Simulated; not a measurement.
# TaO+ (triplet): energies up the ladder

The task, for TaO+ (triplet): energies up the ladder. Charge +1. Spin multiplicity 3.

Program: an electronic-structure code. Level of theory: the levels named in each step. These are calculated values, not measurements.

## Step 1: Starting point

Bond lengths: O1–Ta2 1.796 Å.

Coordinates:

```xyz
2

O     0.0000    0.0000    0.0000
Ta    0.0000    0.0000    1.7963
```

## Step 2: A rough first relaxation, PBE-D4/def2-SVP

Contents of input.yaml:

```yaml
crystal:
  periodic: [false, false, false]
  atoms:
    - { symbol: O, position_ang: [0.0, 0.0, 0.0] }
    - { symbol: Ta, position_ang: [0.0, 0.0, 1.7963] }
magnetization:
  spin_polarized: true
  initial_magnetization: 2
total_charge: 1
basis:
  gaussian: { orbitals: def2-SVP }
hamiltonian:
  xc: pbe
  dispersion: d4
relax:
  f_tol: 0.03
  max_steps: 200
```

Started as:

```console
$ dft run input.yaml --threads 2 --pin off --max-ram 5120MiB --backend cpu --events-out ev --progress --plain --runs-dir out
```

Standard output:

```text
Warning: RAYON_NUM_THREADS=2 ignored (pool sized by the plan → 2); use --threads N
The last accepted step is kept in <dir> (removed where the run ends without a failure and the disk answers)
Engine: dft, x86_64-unknown-linux-gnu
Functional definition: PBE
  parameter kappa = 0.804
  parameter beta = 0.06672455060314922
  exchange = pbe_x(kappa = kappa, mu = beta*pi^2/3)
  correlation = pbe_c(beta = beta)
447 factors; their error is unknown
mean field evaluation 1: about -3544.3366 eV, gradient 9.2e1 eV
mean field evaluation 2: about -3173.5465 eV, gradient 1.7e2 eV
mean field evaluation 4: about -3580.0166 eV, gradient 4.0e1 eV
mean field evaluation 8: about -3586.2188 eV, gradient 2.4e0 eV
mean field evaluation 16: about -3586.2123 eV, gradient 5.0e-4 eV
mean field evaluation 32: about -3586.2188 eV, gradient 1.7e0 eV
mean field evaluation 64: about -3586.0909 eV, gradient 1.1e0 eV
mean field -3586.21227549 eV, -131.7908703023 hartree, gradient 3.3e-5 eV, S^2 2.024698; 6 other end points of the search recorded, 0 dependent functions left out
the calculation of the forces begins
reference -3586.21231684 eV, -131.7908718218 hartree; 11, 9 occupied and 35, 37 virtual orbitals, 447 factors
relax step   1: F+E_penalty+E_count = -3586.23790877 eV  Δ(F+E_penalty+E_count) = +0.000e0 eV  max|allowed force component| = 4.985e0 eV/Å  Δτ_max = 0.0000 Å  (204 SCF iters, accepted)
these checks for a lower state are left out or cut short: starts, cluster_reference, orbital_swaps, neighbouring_geometries, increment
447 factors; their error is unknown
mean field -3586.52420245 eV, -131.8023334068 hartree, gradient 2.0e-5 eV, S^2 2.012491; 0 other end points of the search recorded, 0 dependent functions left out
the calculation of the forces begins
reference -3586.52424408 eV, -131.8023349364 hartree; 11, 9 occupied and 35, 37 virtual orbitals, 447 factors
relax step   2: F+E_penalty+E_count = -3586.55030716 eV  Δ(F+E_penalty+E_count) = -3.124e-1 eV  max|allowed force component| = 3.112e-2 eV/Å  Δτ_max = 0.0564 Å  (36 SCF iters, accepted)
these checks for a lower state are left out or cut short: starts, cluster_reference, orbital_swaps, neighbouring_geometries, increment
447 factors; their error is unknown
mean field -3586.52420780 eV, -131.8023336031 hartree, gradient 5.7e-6 eV, S^2 2.012450; 0 other end points of the search recorded, 0 dependent functions left out
the calculation of the forces begins
reference -3586.52424942 eV, -131.8023351327 hartree; 11, 9 occupied and 35, 37 virtual orbitals, 447 factors
relax step   3: F+E_penalty+E_count = -3586.55031521 eV  Δ(F+E_penalty+E_count) = -8.048e-6 eV  max|allowed force component| = 3.942e-3 eV/Å  Δτ_max = 0.0003 Å  (32 SCF iters, accepted)
447 factors; their error is unknown
mean field evaluation 96: about -3218.9265 eV, gradient 1.9e2 eV
mean field evaluation 128: about -3586.5242 eV, gradient 1.0e-2 eV
mean field -3586.52420780 eV, -131.8023336031 hartree, gradient 5.4e-6 eV, S^2 2.012450; 4 other end points of the search recorded, 0 dependent functions left out
the calculation of the forces begins
reference -3586.52424942 eV, -131.8023351327 hartree; 11, 9 occupied and 35, 37 virtual orbitals, 447 factors
Total energy: -3586.55035683 eV, -131.8032945624 hartree
Atom 0 at     0.000000    -0.000000     0.056652 Å, force     0.000000    -0.000000    -0.003942 eV/Å
Atom 1 at    -0.000000     0.000000     1.739648 Å, force    -0.000000     0.000000     0.003942 eV/Å
Dipole moment:    -0.000000     0.000000     0.790967 e Å
```

It took 20 s on 2 threads of Intel Xeon at 2.50GHz (Skylake/Cascade Lake), shared host; peak memory 0.12 GiB.

The steps of the relaxation:

| step | E - E(step 1) (eV) | largest force component (eV/Å) |
| --- | --- | --- |
| 1 | 0.0000 | 4.9851 |
| 2 | -0.3124 | 0.0311 |
| 3 | -0.3124 | 0.0039 |

Step 1 is the start.

Before: Bond lengths: O1–Ta2 1.796 Å.

After: Bond lengths: O1–Ta2 1.683 Å.

## Step 3: Relaxation, PBE0-D4/def2-TZVPP

Contents of input.yaml:

```yaml
crystal:
  periodic: [false, false, false]
  atoms:
    - { symbol: O, position_ang: [0.0, 0.0, 0.05665232] }
    - { symbol: Ta, position_ang: [0.0, 0.0, 1.73964768] }
magnetization:
  spin_polarized: true
  initial_magnetization: 2
total_charge: 1
basis:
  gaussian: { orbitals: def2-TZVPP }
hamiltonian:
  xc: pbe0
  dispersion: d4
relax:
  f_tol: 0.002
  max_steps: 150
```

Started as:

```console
$ dft run input.yaml --threads 2 --pin off --max-ram 5120MiB --backend cpu --events-out ev --progress --plain --runs-dir out
```

Standard output:

```text
Warning: RAYON_NUM_THREADS=2 ignored (pool sized by the plan → 2); use --threads N
[... 2 set-up lines as earlier in the session ...]
Functional definition: PBE0
  parameter a = 0.25
[... 2 set-up lines as earlier in the session ...]
  exchange = (1 - a)*pbe_x(kappa = kappa, mu = beta*pi^2/3) + a*exact_x
[... 1 set-up line as earlier in the session ...]
559 factors; their error is unknown
mean field evaluation 1: about -3558.1842 eV, gradient 9.0e1 eV
mean field evaluation 2: about -3253.7693 eV, gradient 2.2e2 eV
mean field evaluation 4: about -3587.2670 eV, gradient 1.1e1 eV
mean field evaluation 8: about -3587.7687 eV, gradient 9.9e-2 eV
mean field evaluation 16: about -3587.7748 eV, gradient 6.8e-5 eV
mean field -3587.77484333 eV, -131.8482936113 hartree, gradient 1.1e-5 eV, S^2 2.016954; 1 other end points of the search recorded, 0 dependent functions left out
the calculation of the forces begins
reference -3587.77487166 eV, -131.8482946524 hartree; 11, 9 occupied and 76, 78 virtual orbitals, 559 factors
relax step   1: F+E_penalty+E_count = -3587.79654192 eV  Δ(F+E_penalty+E_count) = +0.000e0 eV  max|allowed force component| = 1.629e0 eV/Å  Δτ_max = 0.0000 Å  (46 SCF iters, accepted)
these checks for a lower state are left out or cut short: starts, cluster_reference, orbital_swaps, neighbouring_geometries, increment
559 factors; their error is unknown
mean field evaluation 32: about -3587.7966 eV, gradient 1.4e-5 eV
mean field -3587.79659230 eV, -131.8490928713 hartree, gradient 1.4e-5 eV, S^2 2.014348; 0 other end points of the search recorded, 0 dependent functions left out
the calculation of the forces begins
reference -3587.79662081 eV, -131.8490939187 hartree; 11, 9 occupied and 76, 78 virtual orbitals, 559 factors
relax step   2: F+E_penalty+E_count = -3587.81838584 eV  Δ(F+E_penalty+E_count) = -2.184e-2 eV  max|allowed force component| = 9.716e-2 eV/Å  Δτ_max = 0.0124 Å  (39 SCF iters, accepted)
these checks for a lower state are left out or cut short: starts, cluster_reference, orbital_swaps, neighbouring_geometries, increment
559 factors; their error is unknown
mean field -3587.79665796 eV, -131.8490952843 hartree, gradient 2.7e-5 eV, S^2 2.014207; 0 other end points of the search recorded, 0 dependent functions left out
the calculation of the forces begins
reference -3587.79668648 eV, -131.8490963321 hartree; 11, 9 occupied and 76, 78 virtual orbitals, 559 factors
relax step   3: F+E_penalty+E_count = -3587.81845741 eV  Δ(F+E_penalty+E_count) = -7.158e-5 eV  max|allowed force component| = 2.652e-3 eV/Å  Δτ_max = 0.0008 Å  (40 SCF iters, accepted)
these checks for a lower state are left out or cut short: starts, cluster_reference, orbital_swaps, neighbouring_geometries, increment
559 factors; their error is unknown
mean field -3587.79665826 eV, -131.8490952951 hartree, gradient 1.7e-5 eV, S^2 2.014213; 0 other end points of the search recorded, 0 dependent functions left out
the calculation of the forces begins
reference -3587.79668677 eV, -131.8490963430 hartree; 11, 9 occupied and 76, 78 virtual orbitals, 559 factors
relax step   4: F+E_penalty+E_count = -3587.81845744 eV  Δ(F+E_penalty+E_count) = -2.590e-8 eV  max|allowed force component| = 1.904e-3 eV/Å  Δτ_max = 0.0000 Å  (28 SCF iters, accepted)
559 factors; their error is unknown
mean field evaluation 64: about -3587.7967 eV, gradient 2.1e-3 eV
mean field -3587.79665826 eV, -131.8490952951 hartree, gradient 1.7e-5 eV, S^2 2.014213; 2 other end points of the search recorded, 0 dependent functions left out
the calculation of the forces begins
reference -3587.79668677 eV, -131.8490963430 hartree; 11, 9 occupied and 76, 78 virtual orbitals, 559 factors
Total energy: -3587.81848595 eV, -131.8498974480 hartree
Atom 0 at     0.000000    -0.000000     0.069792 Å, force     0.000000     0.000000     0.001904 eV/Å
Atom 1 at    -0.000000     0.000000     1.726508 Å, force    -0.000000    -0.000000    -0.001904 eV/Å
Dipole moment:    -0.000000    -0.000000     0.844814 e Å
```

It took 25 s on 2 threads of Intel Xeon at 2.50GHz (Skylake/Cascade Lake), shared host; peak memory 0.17 GiB.

Step by step:

```
step  energy from step 1 (eV)  largest force component (eV/Å)
   1                   0.0000                          1.6287
   2                  -0.0218                          0.0972
   3                  -0.0219                          0.0027
   4                  -0.0219                          0.0019
```

Step 1 is the start.

Before: Bond lengths: O1–Ta2 1.683 Å.

After: Bond lengths: O1–Ta2 1.657 Å.

## Step 4: Frequencies, PBE0-D4/def2-TZVPP

Contents of input.yaml:

```yaml
crystal:
  periodic: [false, false, false]
  atoms:
    - { symbol: O, position_ang: [0.0, 0.0, 0.06979247] }
    - { symbol: Ta, position_ang: [0.0, 0.0, 1.72650753] }
magnetization:
  spin_polarized: true
  initial_magnetization: 2
total_charge: 1
basis:
  gaussian: { orbitals: def2-TZVPP }
hamiltonian:
  xc: pbe0
  dispersion: d4
phonons: {}
```

Started as:

```console
$ dft run input.yaml --threads 2 --pin off --max-ram 5120MiB --backend cpu --events-out ev --progress --plain --runs-dir out
```

Standard output:

```text
Warning: RAYON_NUM_THREADS=2 ignored (pool sized by the plan → 2); use --threads N
[... 7 set-up lines as earlier in the session ...]
559 factors; their error is unknown
mean field evaluation 1: about -3558.6090 eV, gradient 9.0e1 eV
mean field evaluation 2: about -3263.7107 eV, gradient 2.1e2 eV
mean field evaluation 4: about -3587.2953 eV, gradient 1.1e1 eV
mean field evaluation 8: about -3587.7908 eV, gradient 8.4e-2 eV
mean field evaluation 16: about -3587.7967 eV, gradient 5.1e-5 eV
mean field -3587.79665826 eV, -131.8490952951 hartree, gradient 8.0e-6 eV, S^2 2.014214; 1 other end points of the search recorded, 0 dependent functions left out
the calculation of the forces begins
reference -3587.79668677 eV, -131.8490963430 hartree; 11, 9 occupied and 76, 78 virtual orbitals, 559 factors
these checks for a lower state are left out or cut short: stability, starts, cluster_reference, orbital_swaps, neighbouring_geometries, increment
559 factors; their error is unknown
mean field evaluation 32: about -3587.7967 eV, gradient 1.1e-6 eV
mean field -3587.79665826 eV, -131.8490952953 hartree, gradient 1.1e-6 eV, S^2 2.014214; 0 other end points of the search recorded, 0 dependent functions left out
the calculation of the forces begins
reference -3587.79668678 eV, -131.8490963431 hartree; 11, 9 occupied and 76, 78 virtual orbitals, 559 factors
these checks for a lower state are left out or cut short: stability, starts, cluster_reference, orbital_swaps, neighbouring_geometries, increment
559 factors; their error is unknown
mean field -3587.79665826 eV, -131.8490952953 hartree, gradient 1.1e-6 eV, S^2 2.014214; 0 other end points of the search recorded, 0 dependent functions left out
the calculation of the forces begins
reference -3587.79668678 eV, -131.8490963431 hartree; 11, 9 occupied and 76, 78 virtual orbitals, 559 factors
these checks for a lower state are left out or cut short: stability, starts, cluster_reference, orbital_swaps, neighbouring_geometries, increment
559 factors; their error is unknown
mean field -3587.79665826 eV, -131.8490952953 hartree, gradient 1.1e-6 eV, S^2 2.014214; 0 other end points of the search recorded, 0 dependent functions left out
the calculation of the forces begins
reference -3587.79668678 eV, -131.8490963431 hartree; 11, 9 occupied and 76, 78 virtual orbitals, 559 factors
these checks for a lower state are left out or cut short: stability, starts, cluster_reference, orbital_swaps, neighbouring_geometries, increment
559 factors; their error is unknown
mean field -3587.79665826 eV, -131.8490952953 hartree, gradient 1.1e-6 eV, S^2 2.014214; 0 other end points of the search recorded, 0 dependent functions left out
the calculation of the forces begins
reference -3587.79668678 eV, -131.8490963431 hartree; 11, 9 occupied and 76, 78 virtual orbitals, 559 factors
these checks for a lower state are left out or cut short: stability, starts, cluster_reference, orbital_swaps, neighbouring_geometries, increment
559 factors; their error is unknown
mean field evaluation 64: about -3587.7964 eV, gradient 1.4e-6 eV
mean field -3587.79644537 eV, -131.8490874717 hartree, gradient 1.4e-6 eV, S^2 2.013985; 0 other end points of the search recorded, 0 dependent functions left out
the calculation of the forces begins
reference -3587.79647391 eV, -131.8490885203 hartree; 11, 9 occupied and 76, 78 virtual orbitals, 559 factors
these checks for a lower state are left out or cut short: stability, starts, cluster_reference, orbital_swaps, neighbouring_geometries, increment
559 factors; their error is unknown
mean field -3587.79645721 eV, -131.8490879065 hartree, gradient 9.2e-7 eV, S^2 2.014447; 0 other end points of the search recorded, 0 dependent functions left out
the calculation of the forces begins
reference -3587.79648570 eV, -131.8490889537 hartree; 11, 9 occupied and 76, 78 virtual orbitals, 559 factors
these checks for a lower state are left out or cut short: stability, starts, cluster_reference, orbital_swaps, neighbouring_geometries, increment
559 factors; their error is unknown
mean field -3587.79665826 eV, -131.8490952953 hartree, gradient 1.1e-6 eV, S^2 2.014214; 0 other end points of the search recorded, 0 dependent functions left out
the calculation of the forces begins
reference -3587.79668678 eV, -131.8490963431 hartree; 11, 9 occupied and 76, 78 virtual orbitals, 559 factors
these checks for a lower state are left out or cut short: stability, starts, cluster_reference, orbital_swaps, neighbouring_geometries, increment
559 factors; their error is unknown
mean field -3587.79665826 eV, -131.8490952953 hartree, gradient 1.1e-6 eV, S^2 2.014214; 0 other end points of the search recorded, 0 dependent functions left out
the calculation of the forces begins
reference -3587.79668678 eV, -131.8490963431 hartree; 11, 9 occupied and 76, 78 virtual orbitals, 559 factors
these checks for a lower state are left out or cut short: stability, starts, cluster_reference, orbital_swaps, neighbouring_geometries, increment
559 factors; their error is unknown
mean field evaluation 96: about -3587.7967 eV, gradient 1.1e-6 eV
mean field -3587.79665826 eV, -131.8490952953 hartree, gradient 1.1e-6 eV, S^2 2.014214; 0 other end points of the search recorded, 0 dependent functions left out
the calculation of the forces begins
reference -3587.79668678 eV, -131.8490963431 hartree; 11, 9 occupied and 76, 78 virtual orbitals, 559 factors
these checks for a lower state are left out or cut short: stability, starts, cluster_reference, orbital_swaps, neighbouring_geometries, increment
559 factors; their error is unknown
mean field -3587.79665826 eV, -131.8490952953 hartree, gradient 1.1e-6 eV, S^2 2.014214; 0 other end points of the search recorded, 0 dependent functions left out
the calculation of the forces begins
reference -3587.79668678 eV, -131.8490963431 hartree; 11, 9 occupied and 76, 78 virtual orbitals, 559 factors
these checks for a lower state are left out or cut short: stability, starts, cluster_reference, orbital_swaps, neighbouring_geometries, increment
559 factors; their error is unknown
mean field -3587.79645721 eV, -131.8490879065 hartree, gradient 9.2e-7 eV, S^2 2.014447; 0 other end points of the search recorded, 0 dependent functions left out
the calculation of the forces begins
reference -3587.79648570 eV, -131.8490889537 hartree; 11, 9 occupied and 76, 78 virtual orbitals, 559 factors
these checks for a lower state are left out or cut short: stability, starts, cluster_reference, orbital_swaps, neighbouring_geometries, increment
559 factors; their error is unknown
mean field -3587.79644537 eV, -131.8490874717 hartree, gradient 1.4e-6 eV, S^2 2.013985; 0 other end points of the search recorded, 0 dependent functions left out
the calculation of the forces begins
reference -3587.79647391 eV, -131.8490885203 hartree; 11, 9 occupied and 76, 78 virtual orbitals, 559 factors
Total energy: -3587.81848595 eV, -131.8498974480 hartree
Atom 0 at     0.000000     0.000000     0.069792 Å, force     0.000000     0.000000     0.001902 eV/Å
Atom 1 at     0.000000     0.000000     1.726508 Å, force    -0.000000    -0.000000    -0.001902 eV/Å
Dipole moment:    -0.000000     0.000000     0.844813 e Å
Vibrations: 1106.85 cm⁻¹, zero-point energy 0.068616 eV
```

It took 47 s on 2 threads of Intel Xeon at 2.50GHz (Skylake/Cascade Lake), shared host; peak memory 0.17 GiB.

Harmonic frequencies (cm⁻¹; negative: imaginary): 1107.

## Step 5: Single point, PBE-D4/def2-TZVPP

Edit input.yaml of step 4 so:

```diff
@@ -12,4 +12,3 @@
 hamiltonian:
-  xc: pbe0
+  xc: pbe
   dispersion: d4
-phonons: {}
```

Started as:

```console
$ dft run input.yaml --threads 2 --pin off --max-ram 5120MiB --backend cpu --events-out ev --progress --plain --runs-dir out
```

Standard output:

```text
Warning: RAYON_NUM_THREADS=2 ignored (pool sized by the plan → 2); use --threads N
[... 6 set-up lines as earlier in the session ...]
488 factors; their error is unknown
mean field evaluation 1: about -3554.9023 eV, gradient 9.8e1 eV
mean field evaluation 2: about -3205.0107 eV, gradient 2.1e2 eV
mean field evaluation 4: about -3586.0662 eV, gradient 2.4e1 eV
mean field evaluation 8: about -3589.2492 eV, gradient 3.4e-1 eV
mean field evaluation 16: about -3589.2429 eV, gradient 4.3e-4 eV
mean field evaluation 32: about -3589.2429 eV, gradient 4.4e-6 eV
mean field -3589.24286109 eV, -131.9022422688 hartree, gradient 2.0e-5 eV, S^2 2.010321; 3 other end points of the search recorded, 0 dependent functions left out
reference -3589.24289961 eV, -131.9022436844 hartree; 11, 9 occupied and 76, 78 virtual orbitals, 488 factors
Total energy: -3589.26912987 eV, -131.9032076288 hartree
```

Wall time 9.2 s (2 threads of Intel Xeon at 2.50GHz (Skylake/Cascade Lake), shared host); peak memory 0.15 GiB.

## Step 6: Single point, r2SCAN-D4/def2-TZVPP

Edit input.yaml of step 5 so:

```diff
@@ -12,3 +12,3 @@
 hamiltonian:
-  xc: pbe
+  xc: r2scan
   dispersion: d4
```

Started as:

```console
$ dft run input.yaml --threads 2 --pin off --max-ram 5120MiB --backend cpu --events-out ev --progress --plain --runs-dir out
```

Standard output:

```text
Warning: RAYON_NUM_THREADS=2 ignored (pool sized by the plan → 2); use --threads N
[... 1 set-up line as earlier in the session ...]
Functional definition: r2SCAN
  parameter k0 = 0.174
  parameter k1 = 0.065
  parameter a1 = 4.9479
  exchange = r2scan_x(k0 = k0, k1 = k1, a1 = a1)
  correlation = r2scan_c
488 factors; their error is unknown
mean field evaluation 1: about -3558.5222 eV, gradient 9.4e1 eV
mean field evaluation 2: about -3226.7834 eV, gradient 2.2e2 eV
mean field evaluation 4: about -3589.4119 eV, gradient 1.4e1 eV
mean field evaluation 8: about -3590.2591 eV, gradient 1.3e-1 eV
mean field evaluation 16: about -3590.2505 eV, gradient 2.5e-4 eV
mean field evaluation 32: about -3589.5135 eV, gradient 2.1e0 eV
mean field -3590.25051369 eV, -131.9392728189 hartree, gradient 1.5e-5 eV, S^2 2.017603; 4 other end points of the search recorded, 0 dependent functions left out
reference -3590.25052795 eV, -131.9392733429 hartree; 11, 9 occupied and 76, 78 virtual orbitals, 488 factors
Total energy: -3590.25533397 eV, -131.9394499608 hartree
```

Run time: 22 s. Hardware: 2 threads of Intel Xeon at 2.50GHz (Skylake/Cascade Lake), shared host; peak memory 0.21 GiB.

## Step 7: Single point, B3LYP-D4/def2-TZVPP

Edit input.yaml of step 6 so:

```diff
@@ -12,3 +12,3 @@
 hamiltonian:
-  xc: r2scan
+  xc: { name: B3LYP }
   dispersion: d4
```

Started as:

```console
$ dft run input.yaml --threads 2 --pin off --max-ram 5120MiB --backend cpu --events-out ev --progress --plain --runs-dir out
```

Standard output:

```text
Warning: RAYON_NUM_THREADS=2 ignored (pool sized by the plan → 2); use --threads N
[... 1 set-up line as earlier in the session ...]
Functional definition: B3LYP
  parameter a0 = 0.2
  parameter ax = 0.72
  parameter ac = 0.81
  exchange = (1 - a0 - ax)*slater_x + ax*b88_x + a0*exact_x
  correlation = (1 - ac)*vwn_rpa_c + ac*lyp_c
525 factors; their error is unknown
mean field evaluation 1: about -3559.2718 eV, gradient 9.4e1 eV
mean field evaluation 2: about -3242.8661 eV, gradient 2.2e2 eV
mean field evaluation 4: about -3590.2227 eV, gradient 1.1e1 eV
mean field evaluation 8: about -3590.7828 eV, gradient 1.1e-1 eV
mean field evaluation 16: about -3590.7859 eV, gradient 3.2e-5 eV
mean field -3590.78589282 eV, -131.9589476391 hartree, gradient 3.2e-5 eV, S^2 2.007680; 1 other end points of the search recorded, 0 dependent functions left out
reference -3590.78607541 eV, -131.9589543491 hartree; 11, 9 occupied and 76, 78 virtual orbitals, 525 factors
Total energy: -3590.83020643 eV, -131.9605761340 hartree
```

Wall time 5.1 s (2 threads of Intel Xeon at 2.50GHz (Skylake/Cascade Lake), shared host); peak memory 0.15 GiB.

(Continued in part 2 of 2.)
